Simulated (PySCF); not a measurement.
# MnH₂O₂: ligand-field states, spin distribution

What do calculations give for the ligand-field states, spin distribution of MnH₂O₂?

Programs: PySCF 2.14.0, with routines of our own; each step states its level. All values are computed. Atoms count from 0.

### Step 1. The system as given

5 atoms, charge 0, states of the metal's open shell are computed; geometry from: model start, shaken.

### Step 2. Optimising the geometry at PBE0-D3(BJ)/def2-TZVP

What the job is given:

```
{"job": {"xc": "PBE0", "basis": "def2-TZVP", "d3": "d3bj", "grid": 1, "maxiter": 45, "kind": "geom"}, "charge": 0, "metal": "Mn", "open_shell": "d5"}
Mn     0.000020     0.004480    -0.004110
O     -0.013360    -0.006820     1.905130
H      0.800900     0.020100     2.452620
O     -0.009310     0.007350    -1.914650
H     -0.798420    -0.013960    -2.460440
```

On the command line:

```bash
$ OMP_NUM_THREADS=1 python lf_run.py task.json out
```

The driver reads the jobs from task.json and runs them one after another.

Standard output:

```text
step   0  E = -1302.41578476  max force = 0.025838
step   1  E = -1302.42082395  max force = 0.002505
step   2  E = -1302.42097054  max force = 0.001992
step   3  E = -1302.42122003  max force = 0.000331
step   4  E = -1302.42122311  max force = 0.000070
optimisation converged
```

Run time: 23 s. Hardware: 1 thread of Arm Neoverse V2, shared host; peak memory 0.44 GiB.

Along the way:

| step | energy from step 0 (eV) | largest force component (eV/Å) |
| --- | --- | --- |
| 0 | 0.0000 | 1.3286 |
| 1 | -0.1371 | 0.1288 |
| 2 | -0.1411 | 0.1024 |
| 3 | -0.1479 | 0.0170 |
| 4 | -0.1480 | 0.0036 |

Distances of close pairs at the start and the end, largest changes first:

| bond | before (Å) | after (Å) | change (Å) |
| --- | --- | --- | --- |
| Mn0–O3 | 1.911 | 1.824 | -0.087 |
| Mn0–O1 | 1.909 | 1.824 | -0.085 |
| O1–H2 | 0.982 | 0.955 | -0.027 |
| O3–H4 | 0.960 | 0.955 | -0.005 |

The end geometry stands in the next job.

| at the end point | value |
| --- | --- |
| point group (found at 0.08 Å tolerance) | C2h |
| rotational constants (GHz, main isotopes) | 528.8, 4.263, 4.228 |
| dipole moment (D) | 0.01 |
| ⟨S²⟩ | 8.765 |

### Step 3. Ligand-field states: state-averaged CASSCF

What the job is given:

```
{"job": {"kind": "lf", "basis": {"metal": "x2c-TZVPall", "ligand": "x2c-SVPall"}, "nevpt": true}, "charge": 0, "metal": "Mn", "open_shell": "d5"}
Mn     0.000000     0.000000     0.000000
O      0.000000     0.000000     1.823962
H     -0.726756     0.000000     2.442796
O     -0.000000    -0.000000    -1.823962
H      0.726756    -0.000000    -2.442796
```

With the program's defaults for keys left out, this is: state-averaged CASSCF of the metal d shell, SC-NEVPT2 on the averaged canonical orbitals, state-interaction spin-orbit coupling.

Standard output:

```text
basis functions 86, electrons 43, active (5e, 5o)
stage 1: DIIS on the effective Fock matrix, level shift 0.30
cycle   1  E = -1304.3468537284  dE = -1.304e+03  max|g| = 2.340e+00
cycle   2  E = -1306.0826048990  dE = -1.736e+00  max|g| = 1.621e+00
cycle   3  E = -1307.3205554340  dE = -1.238e+00  max|g| = 1.536e+00
cycle   4  E = -1308.0113415021  dE = -6.908e-01  max|g| = 1.831e-01
cycle   5  E = -1308.0589167446  dE = -4.758e-02  max|g| = 1.438e-01
cycle   6  E = -1308.0734490105  dE = -1.453e-02  max|g| = 6.924e-02
cycle   7  E = -1308.0759224667  dE = -2.473e-03  max|g| = 3.463e-02
cycle   8  E = -1308.0768444510  dE = -9.220e-04  max|g| = 2.475e-02
cycle   9  E = -1308.0775612778  dE = -7.168e-04  max|g| = 1.019e-02
cycle  10  E = -1308.0777046958  dE = -1.434e-04  max|g| = 5.154e-03
cycle  11  E = -1308.0777359770  dE = -3.128e-05  max|g| = 2.815e-03
...
cycle  32  E = -1308.0777544527  dE = -7.503e-12  max|g| = 2.085e-05
cycle  33  E = -1308.0777544527  dE = -3.183e-12  max|g| = 2.079e-05
cycle  34  E = -1308.0777544528  dE = -8.936e-11  max|g| = 2.244e-05
cycle  35  E = -1308.0777544527  dE =  1.050e-10  max|g| = 2.243e-05
cycle  36  E = -1308.0777544526  dE =  9.572e-11  max|g| = 2.132e-05
cycle  37  E = -1308.0777544525  dE =  6.503e-11  max|g| = 2.452e-05
cycle  38  E = -1308.0777544523  dE =  2.481e-10  max|g| = 3.544e-05
cycle  39  E = -1308.0777544519  dE =  3.909e-10  max|g| = 4.262e-05
cycle  40  E = -1308.0777544513  dE =  6.155e-10  max|g| = 5.152e-05
stage 2: quasi-Newton rotations from the point of smallest gradient
cycle  42  E = -1308.0777544531  dE = -3.895e-10  max|g| = 3.339e-06
converged average energy = -1308.0777544531

 mult deg   label        CASSCF/cm-1   NEVPT2/cm-1
   6   1   6Ag                 0.0           0.0
   4   2   4G              26936.1       22320.7
   4   1   4Bg             26523.7       23007.7
   4   1   4Ag             26554.9       23081.3
   4   1   4Bg             28546.0       23829.5
   4   1   4Ag             27427.7       24418.7
   4   1   4Ag             28691.5       25118.9
   4   1   4Ag             30645.7       26416.8
   4   1   4Bg             29394.5       26804.0
   4   1   4Ag             29394.9       26805.2
   4   1   4Bg             32786.5       28160.4
   4   1   4Bg             31812.3       28300.3
   4   1   4Ag             33876.3       29797.9
   4   1   4Bg             34957.4       30893.6
   4   1   4Ag             35973.9       31367.1
   4   1   4Bg             37788.9       31701.5
   4   1   4Ag             39296.3       33216.6
   2   1   2Ag             39359.2       34383.7
   2   1   2Bg             39372.4       34408.0
   2   1   2Ag             40003.5       35726.6
   2   1   2Bg             40029.3       35776.7
   2   1   2Ag             40325.8       35991.0
   2   1   2Bg             40789.6       36049.7
   2   1   2Bg             41044.0       36293.1
   2   1   2Ag             40705.1       36314.9
   2   1   2Ag             41168.4       36670.3
   2   1   2Bg             44156.8       37073.3
   2   1   2Ag             44351.3       37555.2
   2   1   2Bg             45074.6       37710.1
   2   1   2Ag             45131.9       37747.0
   2   1   2Ag             45352.9       37842.4
   2   1   2Ag             41358.4       37989.6
   2   1   2Bg             41338.4       38252.3
   2   1   2Bg             41890.7       38389.0
   2   1   2Ag             41891.0       38389.0
   2   1   2Bg             47301.8       38781.8
   2   1   2Ag             47366.5       38910.8
   2   1   2Bg             45925.4       38959.8
   2   1   2Bg             45573.3       39380.6
   2   1   2Ag             46634.4       39623.6
   2   1   2Ag             46421.5       40881.3
   2   1   2Bg             46516.8       41054.9
   2   1   2Ag             46760.6       41116.0
   2   1   2Bg             46997.7       41618.8
   2   1   2Ag             49129.7       42496.0
   2   1   2Bg             49539.8       43228.0
   2   1   2Ag             49876.5       43289.6
   4   1   4Ag             50201.2       43399.6
   2   1   2Bg             49075.5       43558.2
   4   1   4Bg             50179.3       43586.7
   2   2   2F              48691.0       43672.0
   4   1   4Bg             50265.7       44116.1
   2   1   2Bg             50278.2       44379.7
   2   1   2Bg             51028.6       45048.7
   2   1   2Ag             51005.1       45054.4
   2   1   2Ag             51066.3       45243.2
   4   1   4Ag             50995.6       45489.4
   4   1   4Bg             51095.3       45762.1
   2   1   2Ag             53027.9       46626.4
   2   1   2Bg             53543.7       46888.5

spin-orbit levels / cm-1
      0.00  x2  6Ag 1.00
      0.19  x2  6Ag 1.00
      0.58  x2  6Ag 1.00
  22190.59  x2  4G 0.99
  22267.58  x2  4G 0.98
  22344.97  x2  4G 0.98
  22426.50  x2  4G 0.99
  22881.87  x2  4Bg 0.61 4Ag 0.38
  22983.26  x2  4Bg 0.76 4Ag 0.21
  23112.24  x2  4Ag 0.77 4Bg 0.21
  23207.65  x2  4Ag 0.61 4Bg 0.38
  23817.84  x2  4Bg 0.99
  23830.06  x2  4Bg 0.99
  24411.79  x2  4Ag 1.00
  24422.68  x2  4Ag 1.00
  25116.34  x2  4Ag 0.99
  25123.82  x2  4Ag 0.99
  26363.37  x2  4Ag 0.96
  26387.82  x2  4Ag 0.98
  26793.92  x2  4Bg 0.55 4Ag 0.45
  26806.86  x2  4Bg 0.57 4Ag 0.43
  26807.10  x2  4Bg 0.52 4Ag 0.48
  26811.52  x2  4Ag 0.64 4Bg 0.36
  28134.18  x2  4Bg 0.93 4Bg 0.06
  28191.06  x2  4Bg 0.97
  28281.07  x2  4Bg 0.92 4Bg 0.06
  28331.07  x2  4Bg 0.97
  29804.22  x2  4Ag 0.98
  29811.47  x2  4Ag 0.99
  30738.79  x2  4Bg 0.79 4Ag 0.19
```

It took 6.1 s on 1 thread of Arm Neoverse V2, shared host; peak memory 0.44 GiB.

Key values:

| quantity | value |
| --- | --- |
| spin-orbit constant ζ | 296 cm⁻¹ |

Powder susceptibility:

| T (K) | χT (cm³ K/mol) | μ(eff) |
| --- | --- | --- |
| 2 | 4.379 | 5.92 |
| 5 | 4.385 | 5.92 |
| 10 | 4.386 | 5.92 |
| 20 | 4.386 | 5.92 |
| 30 | 4.386 | 5.92 |
| 50 | 4.386 | 5.92 |
| 75 | 4.386 | 5.92 |
| 100 | 4.386 | 5.92 |
| 150 | 4.386 | 5.92 |
| 200 | 4.386 | 5.92 |
| 250 | 4.386 | 5.92 |
| 300 | 4.386 | 5.92 |

Orbitals, density, ELF and potential are computed afterwards from the orbital file.

The spin density lies nearest to Mn0 96 %.

### Step 4. Spin distribution: unrestricted DFT, spin states

What the job is given:

```
{"job": {"kind": "spin", "xc": "BP86"}, "charge": 0, "metal": "Mn", "open_shell": "d5"}
Mn     0.000000     0.000000     0.000000
O      0.000000     0.000000     1.823962
H     -0.726756     0.000000     2.442796
O     -0.000000    -0.000000    -1.823962
H      0.726756    -0.000000    -2.442796
```

With the program's defaults for keys left out, this is: unrestricted DFT energies of the spin multiplicities at one geometry, beside CASSCF and NEVPT2 of the metal shell.

Standard output:

```text
multiplicity 6
final grid: 46416 points
cycle   1  E = -1310.4080455429  dE =  6.151e-03  |g| = 3.909e-01  |ddm| = 6.013e-01
cycle   2  E = -1309.9420969782  dE =  4.659e-01  |g| = 1.244e+00  |ddm| = 9.284e-01
cycle   3  E = -1310.4593417422  dE = -5.172e-01  |g| = 1.269e-01  |ddm| = 6.634e-01
cycle   4  E = -1310.4652760558  dE = -5.934e-03  |g| = 6.318e-02  |ddm| = 1.194e-01
cycle   5  E = -1310.4665191136  dE = -1.243e-03  |g| = 1.211e-02  |ddm| = 4.572e-02
cycle   6  E = -1310.4665834245  dE = -6.431e-05  |g| = 9.031e-04  |ddm| = 1.012e-02
cycle   7  E = -1310.4665837646  dE = -3.401e-07  |g| = 2.482e-04  |ddm| = 7.246e-04
converged SCF energy = -1310.4665837646
multiplicity 4
final grid: 46416 points
cycle   1  E = -1310.0094156770  dE =  3.143e-01  |g| = 1.092e+00  |ddm| = 8.623e-01
cycle   2  E = -1301.0026487792  dE =  9.007e+00  |g| = 3.595e+00  |ddm| = 5.338e+00
cycle   3  E = -1310.2013240945  dE = -9.199e+00  |g| = 8.520e-01  |ddm| = 5.294e+00
cycle   4  E = -1310.1414187861  dE =  5.991e-02  |g| = 8.823e-01  |ddm| = 4.333e-01
cycle   5  E = -1310.2038757309  dE = -6.246e-02  |g| = 8.030e-01  |ddm| = 2.095e-01
cycle   6  E = -1310.3693910156  dE = -1.655e-01  |g| = 3.536e-01  |ddm| = 3.063e-01
cycle   7  E = -1310.4170418294  dE = -4.765e-02  |g| = 9.495e-02  |ddm| = 4.145e-01
cycle   8  E = -1310.4217284999  dE = -4.687e-03  |g| = 1.174e-02  |ddm| = 1.158e-01
cycle   9  E = -1310.4219965327  dE = -2.680e-04  |g| = 7.161e-03  |ddm| = 4.311e-02
cycle  10  E = -1310.4220550819  dE = -5.855e-05  |g| = 3.297e-03  |ddm| = 1.645e-02
cycle  11  E = -1310.4220841384  dE = -2.906e-05  |g| = 1.531e-03  |ddm| = 2.124e-02
cycle  12  E = -1310.4220854476  dE = -1.309e-06  |g| = 1.512e-03  |ddm| = 4.419e-03
cycle  13  E = -1310.4220864647  dE = -1.017e-06  |g| = 5.422e-04  |ddm| = 1.364e-03
cycle  14  E = -1310.4220867163  dE = -2.516e-07  |g| = 2.203e-04  |ddm| = 1.834e-03
converged SCF energy = -1310.4220867163
```

Wall time 6.3 s (1 thread of Arm Neoverse V2, shared host); peak memory 0.44 GiB.

Warnings kept with the result: spin contamination in a lower multiplicity.

### Step 5. Spin distribution: unrestricted DFT, spin states

The job, as its differences from that of step 4:

```diff
@@ -1,2 +1,2 @@
-{"job": {"kind": "spin", "xc": "BP86"}, "charge": 0, "metal": "Mn", "open_shell": "d5"}
+{"job": {"kind": "spin", "xc": "TPSSh"}, "charge": 0, "metal": "Mn", "open_shell": "d5"}
 Mn     0.000000     0.000000     0.000000
```

With the program's defaults for keys left out, this is: unrestricted DFT energies of the spin multiplicities at one geometry, beside CASSCF and NEVPT2 of the metal shell.

Standard output:

```text
multiplicity 6
final grid: 46416 points
cycle   1  E = -1310.2719896046  dE = -1.964e-02  |g| = 1.889e-01  |ddm| = 3.988e-01
cycle   2  E = -1310.2085304523  dE =  6.346e-02  |g| = 4.931e-01  |ddm| = 3.763e-01
cycle   3  E = -1310.2851336326  dE = -7.660e-02  |g| = 2.677e-02  |ddm| = 2.428e-01
cycle   4  E = -1310.2854366755  dE = -3.030e-04  |g| = 1.039e-02  |ddm| = 2.603e-02
cycle   5  E = -1310.2854696149  dE = -3.294e-05  |g| = 2.080e-03  |ddm| = 6.867e-03
cycle   6  E = -1310.2854721452  dE = -2.530e-06  |g| = 5.746e-04  |ddm| = 2.750e-03
cycle   7  E = -1310.2854723035  dE = -1.583e-07  |g| = 1.123e-04  |ddm| = 6.887e-04
converged SCF energy = -1310.2854723035
multiplicity 4
final grid: 46416 points
cycle   1  E = -1310.1383311465  dE =  1.942e-02  |g| = 4.841e-01  |ddm| = 5.549e-01
cycle   2  E = -1308.6793389799  dE =  1.459e+00  |g| = 2.033e+00  |ddm| = 1.814e+00
cycle   3  E = -1310.2077561251  dE = -1.528e+00  |g| = 1.742e-01  |ddm| = 1.685e+00
cycle   4  E = -1310.2145406043  dE = -6.784e-03  |g| = 1.185e-01  |ddm| = 1.796e-01
cycle   5  E = -1310.2199255776  dE = -5.385e-03  |g| = 8.353e-03  |ddm| = 7.099e-02
cycle   6  E = -1310.2200046262  dE = -7.905e-05  |g| = 3.406e-03  |ddm| = 1.475e-02
cycle   7  E = -1310.2200929637  dE = -8.834e-05  |g| = 3.903e-03  |ddm| = 1.573e-02
cycle   8  E = -1310.2199687499  dE =  1.242e-04  |g| = 2.224e-03  |ddm| = 2.579e-02
cycle   9  E = -1310.2199369548  dE =  3.180e-05  |g| = 9.210e-04  |ddm| = 2.124e-02
cycle  10  E = -1310.2199373373  dE = -3.825e-07  |g| = 3.310e-04  |ddm| = 1.743e-03
converged SCF energy = -1310.2199373373
```

Run time: 7.2 s. Hardware: 1 thread of Arm Neoverse V2, shared host; peak memory 0.44 GiB.

### Step 6. Spin distribution: unrestricted DFT, spin states

The job, as its differences from that of step 5:

```diff
@@ -1,2 +1,2 @@
-{"job": {"kind": "spin", "xc": "TPSSh"}, "charge": 0, "metal": "Mn", "open_shell": "d5"}
+{"job": {"kind": "spin", "xc": "B3LYP"}, "charge": 0, "metal": "Mn", "open_shell": "d5"}
 Mn     0.000000     0.000000     0.000000
```

Method: unrestricted DFT energies of the spin multiplicities at one geometry, beside CASSCF and NEVPT2 of the metal shell.

Standard output:

```text
multiplicity 6
final grid: 46416 points
cycle   1  E = -1310.2992556699  dE = -2.466e-02  |g| = 1.489e-01  |ddm| = 3.662e-01
cycle   2  E = -1310.2733237235  dE =  2.593e-02  |g| = 3.392e-01  |ddm| = 2.669e-01
cycle   3  E = -1310.3070782532  dE = -3.375e-02  |g| = 1.407e-02  |ddm| = 1.612e-01
cycle   4  E = -1310.3071588406  dE = -8.059e-05  |g| = 5.891e-03  |ddm| = 1.522e-02
cycle   5  E = -1310.3071732009  dE = -1.436e-05  |g| = 2.987e-03  |ddm| = 6.201e-03
cycle   6  E = -1310.3071777910  dE = -4.590e-06  |g| = 3.428e-04  |ddm| = 2.915e-03
cycle   7  E = -1310.3071779340  dE = -1.430e-07  |g| = 9.257e-05  |ddm| = 7.641e-04
converged SCF energy = -1310.3071779340
multiplicity 4
final grid: 46416 points
cycle   1  E = -1310.2092151636  dE = -2.719e-02  |g| = 2.938e-01  |ddm| = 4.538e-01
cycle   2  E = -1310.0055379949  dE =  2.037e-01  |g| = 8.754e-01  |ddm| = 6.013e-01
cycle   3  E = -1310.2382308146  dE = -2.327e-01  |g| = 4.132e-02  |ddm| = 4.098e-01
cycle   4  E = -1310.2389433691  dE = -7.126e-04  |g| = 2.102e-02  |ddm| = 4.552e-02
cycle   5  E = -1310.2391182994  dE = -1.749e-04  |g| = 7.414e-03  |ddm| = 1.219e-02
cycle   6  E = -1310.2391579055  dE = -3.961e-05  |g| = 2.184e-03  |ddm| = 8.201e-03
cycle   7  E = -1310.2391786462  dE = -2.074e-05  |g| = 1.054e-03  |ddm| = 9.562e-03
cycle   8  E = -1310.2391864792  dE = -7.833e-06  |g| = 1.213e-03  |ddm| = 3.655e-03
cycle   9  E = -1310.2391666888  dE =  1.979e-05  |g| = 5.219e-04  |ddm| = 1.342e-02
cycle  10  E = -1310.2391652226  dE =  1.466e-06  |g| = 1.424e-04  |ddm| = 4.689e-03
cycle  11  E = -1310.2391652296  dE = -6.989e-09  |g| = 2.545e-05  |ddm| = 3.571e-04
converged SCF energy = -1310.2391652296
```

Wall time 4.3 s (1 thread of Arm Neoverse V2, shared host); peak memory 0.44 GiB.

### Step 7. Spin distribution: unrestricted DFT, spin states

The job, as its differences from that of step 6:

```diff
@@ -1,2 +1,2 @@
-{"job": {"kind": "spin", "xc": "B3LYP"}, "charge": 0, "metal": "Mn", "open_shell": "d5"}
+{"job": {"kind": "spin", "xc": "PBE0"}, "charge": 0, "metal": "Mn", "open_shell": "d5"}
 Mn     0.000000     0.000000     0.000000
```

Method: unrestricted DFT energies of the spin multiplicities at one geometry, beside CASSCF and NEVPT2 of the metal shell.

Standard output:

```text
multiplicity 6
final grid: 46416 points
cycle   1  E = -1309.8973579607  dE = -1.756e-02  |g| = 1.342e-01  |ddm| = 3.089e-01
cycle   2  E = -1309.8821370336  dE =  1.522e-02  |g| = 2.722e-01  |ddm| = 2.169e-01
cycle   3  E = -1309.9037120530  dE = -2.158e-02  |g| = 1.040e-02  |ddm| = 1.291e-01
cycle   4  E = -1309.9037666216  dE = -5.457e-05  |g| = 4.347e-03  |ddm| = 1.317e-02
cycle   5  E = -1309.9037764238  dE = -9.802e-06  |g| = 2.464e-03  |ddm| = 5.565e-03
cycle   6  E = -1309.9037795100  dE = -3.086e-06  |g| = 3.031e-04  |ddm| = 2.730e-03
cycle   7  E = -1309.9037795860  dE = -7.597e-08  |g| = 9.121e-05  |ddm| = 5.377e-04
converged SCF energy = -1309.9037795860
multiplicity 4
final grid: 46416 points
cycle   1  E = -1309.8013845608  dE = -2.632e-02  |g| = 2.441e-01  |ddm| = 3.863e-01
cycle   2  E = -1309.6972626597  dE =  1.041e-01  |g| = 6.458e-01  |ddm| = 4.491e-01
cycle   3  E = -1309.8218250127  dE = -1.246e-01  |g| = 2.365e-02  |ddm| = 2.943e-01
cycle   4  E = -1309.8221687630  dE = -3.438e-04  |g| = 1.270e-02  |ddm| = 2.970e-02
cycle   5  E = -1309.8222642233  dE = -9.546e-05  |g| = 6.047e-03  |ddm| = 9.986e-03
cycle   6  E = -1309.8223141505  dE = -4.993e-05  |g| = 2.194e-03  |ddm| = 1.082e-02
cycle   7  E = -1309.8223345096  dE = -2.036e-05  |g| = 8.281e-04  |ddm| = 1.021e-02
cycle   8  E = -1309.8223401540  dE = -5.644e-06  |g| = 9.681e-04  |ddm| = 3.373e-03
cycle   9  E = -1309.8223323010  dE =  7.853e-06  |g| = 6.573e-04  |ddm| = 5.300e-03
cycle  10  E = -1309.8223287152  dE =  3.586e-06  |g| = 1.392e-04  |ddm| = 6.550e-03
cycle  11  E = -1309.8223287198  dE = -4.563e-09  |g| = 3.489e-05  |ddm| = 4.494e-04
converged SCF energy = -1309.8223287198
```

Run time: 4.1 s. Hardware: 1 thread of Arm Neoverse V2, shared host; peak memory 0.44 GiB.

(Continued in part 2 of 2.)
